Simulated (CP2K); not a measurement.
# CH3ClOSn (SMILES [Cl][SnH]1[CH2][O]1): GFN2-xTB

What is the vertical electron affinity of CH3ClOSn at GFN2-xTB? 

Program for the calculation: CP2K 2026.2.

2 further runs of the same task are left out: 2 set aside as unsound or not needed.

**1. The structure to begin with**

CH3ClOSn: 7 atoms, total charge 0, spin state singlet. As SMILES, `[Cl][SnH]1[CH2][O]1`. Geometry: a rough force-field guess.

Bond lengths: Cl1–Sn2 2.407 Å, Sn2–C3 2.117 Å, Sn2–O4 2.093 Å, C3–O4 1.421 Å, Sn2–H5 1.737 Å, C3–H6 1.124 Å, C3–H7 1.074 Å. Some angles: Cl1–Sn2–C3 115.6°, Cl1–Sn2–O4 105.7°, C3–Sn2–O4 39.4°, Sn2–C3–O4 69.4°, Sn2–O4–C3 71.2°, Cl1–Sn2–H5 117.1°, C3–Sn2–H5 123.8°, O4–Sn2–H5 107.0°, Sn2–C3–H6 116.8°, Sn2–C3–H7 118.4°.

**2. The energy at GFN2-xTB**

The input, molecule.pdb:

```
HETATM    1 Cl   MOL A   1       1.220  -2.348  -1.176  1.00  0.00          CL
HETATM    2 Sn   MOL A   1      -0.365  -0.968  -0.002  1.00  0.00          SN
HETATM    3 C    MOL A   1      -0.075   1.121  -0.189  1.00  0.00           C
HETATM    4 O    MOL A   1       0.754   0.590   0.836  1.00  0.00           O
HETATM    5 H    MOL A   1      -1.252  -1.709   1.294  1.00  0.00           H
HETATM    6 H    MOL A   1       0.606   1.467  -1.013  1.00  0.00           H
HETATM    7 H    MOL A   1      -0.827   1.779   0.205  1.00  0.00           H
END
```

The input, molecule.inp:

```
&GLOBAL
  PROJECT_NAME molecule
  RUN_TYPE ENERGY
  PRINT_LEVEL MEDIUM
&END GLOBAL

&FORCE_EVAL
  METHOD QS
  &DFT
    &QS
      METHOD XTB
      EPS_DEFAULT 1.0E-10
      &XTB
        GFN_TYPE TBLITE
        &TBLITE
          METHOD GFN2
        &END TBLITE
        CHECK_ATOMIC_CHARGES F
      &END XTB
    &END QS
    &POISSON
      PERIODIC NONE
      POISSON_SOLVER ANALYTIC
    &END POISSON
    &SCF
      SCF_GUESS ATOMIC
      EPS_SCF 1.0E-07
      MAX_SCF 150
      ADDED_MOS 4
      &DIAGONALIZATION
        ALGORITHM STANDARD
      &END DIAGONALIZATION
      &MIXING
        METHOD DIRECT_P_MIXING
        ALPHA 0.4
      &END MIXING
      &SMEAR ON
        METHOD FERMI_DIRAC
        ELECTRONIC_TEMPERATURE [K] 300
      &END SMEAR
    &END SCF
    &PRINT
      &MOMENTS
        PERIODIC F
        REFERENCE COM
        MAX_MOMENT 1
      &END MOMENTS
      &MO ON
        ENERGIES T
        OCCUPATION_NUMBERS T
        NDIGITS 6
        &EACH
          QS_SCF 0
        &END EACH
        ADD_LAST NUMERIC
      &END MO
      &HIRSHFELD OFF
      &END HIRSHFELD
    &END PRINT
  &END DFT
  &SUBSYS
    &CELL
      ABC 10.5 12.1 10.5
      PERIODIC NONE
    &END CELL
    &TOPOLOGY
      COORD_FILE_NAME molecule.pdb
      COORD_FILE_FORMAT PDB
      CONN_FILE_FORMAT OFF
      &CENTER_COORDINATES
      &END CENTER_COORDINATES
    &END TOPOLOGY
  &END SUBSYS
&END FORCE_EVAL
```

Started as:

```sh
$ OMP_NUM_THREADS=1 cp2k.psmp molecule.inp > molecule.out
```

Log:

```text
CP2K| version string:                                       CP2K version 2026.2
[...]
 GLOBAL| Method name                                                        CP2K
[...]
 GLOBAL| Run type                                                         ENERGY
[...]
                             - Atoms:                                          7
[...]
                             - Spherical basis functions:                     29
[...]
 Number of electrons:                                                         24
[...]
  *** SCF run converged in    30 steps ***
[...]
  Fermi energy:                                                -0.36740803798418
[...]
 TB_DIPOLE| Moment [Debye]         -3.59853797       0.23052296      -0.94276166
 TB_DIPOLE| Derivative [a.u.]       0.00000000       0.00000000       0.00000000
[...]
 ENERGY| Total FORCE_EVAL ( QS ) energy [hartree]            -14.336677237699670
[...]
```

It took 0.24 s on 1 thread of Arm Neoverse V2, shared host.

**3. The doublet anion, same level**

molecule.pdb is that of step 2.

The input, mol.inp:

```
&global
  project_name mol
  run_type ENERGY
  print_level MEDIUM
&end global
&force_eval
  method Quickstep
  &dft
    charge -1
    multiplicity 2
    unrestricted_kohn_sham T
    &qs
      method XTB
      eps_default 1.0E-10
      &xtb
        gfn_type TBLITE
        &tblite
          method GFN2
        &end tblite
        check_atomic_charges F
      &end xtb
    &end qs
    &poisson
      periodic NONE
      poisson_solver ANALYTIC
    &end poisson
    &scf
      scf_guess ATOMIC
      eps_scf 1.0E-07
      max_scf 150
      added_mos 8
      &diagonalization
        algorithm STANDARD
      &end diagonalization
      &mixing
        method DIRECT_P_MIXING
        alpha 0.4
      &end mixing
    &end scf
    &print
      &moments
        periodic F
        reference COM
        max_moment 1
      &end moments
      &mo ON
        energies T
        occupation_numbers T
        ndigits 6
        &each
          qs_scf 0
        &end each
        add_last NUMERIC
      &end mo
      &hirshfeld OFF
      &end hirshfeld
    &end print
  &end dft
  &subsys
    &cell
      abc 10.5 12.1 10.5
      periodic NONE
    &end cell
    &topology
      coord_file_name molecule.pdb
      coord_file_format PDB
      conn_file_format OFF
      &center_coordinates
      &end center_coordinates
    &end topology
  &end subsys
&end force_eval
```

Started as:

```sh
$ OMP_NUM_THREADS=1 cp2k.psmp -i mol.inp -o mol.out
```

Log:

```text
CP2K| version string:                                       CP2K version 2026.2
[...]
 GLOBAL| Method name                                                        CP2K
[...]
 GLOBAL| Run type                                                         ENERGY
[...]
                             - Atoms:                                          7
[...]
                             - Spherical basis functions:                     29
[...]
 Number of electrons:                                                         13
[...]
  *** SCF run converged in    28 steps ***
[...]
  Fermi energy:                                                -0.12815543191645
[...]
 TB_DIPOLE| Moment [Debye]         -3.85560116      -0.81567883      -1.40511432
 TB_DIPOLE| Derivative [a.u.]       0.00000000       0.00000000       0.00000000
[...]
 ENERGY| Total FORCE_EVAL ( QS ) energy [hartree]            -14.574166936280243
[...]
```

Run time: 0.26 s. Hardware: 1 thread of Arm Neoverse V2, shared host.

**4. What came out**

At GFN2-xTB:

| quantity | value |
| --- | --- |
| singlet CH3ClOSn: total energy | -14.33668 Eh |
| singlet CH3ClOSn: dipole moment (from atomic charges alone) | 3.73 D |
| singlet CH3ClOSn: HOMO energy | -10.82 eV |
| singlet CH3ClOSn: LUMO energy | -9.18 eV |
| singlet CH3ClOSn: HOMO–LUMO gap | 1.64 eV |
| doublet anion: total energy | -14.57417 Eh |
| doublet anion: HOMO energy (highest over α and β) | -3.76 eV |
| doublet anion: LUMO energy (lowest over α and β) | -3.21 eV |
| vertical electron affinity (to the doublet anion) | 6.462 eV |

**Reading.** At fixed nuclei the extra electron is bound by 6.46 eV (624 kJ/mol). A minimal valence basis can't be trusted even for the sign of an electron affinity. No empirical shift is applied, and without it xTB methods put this difference several eV too high. The dipole (singlet CH3ClOSn) comes from point charges on the atoms alone, without atomic dipoles, so it is partial.
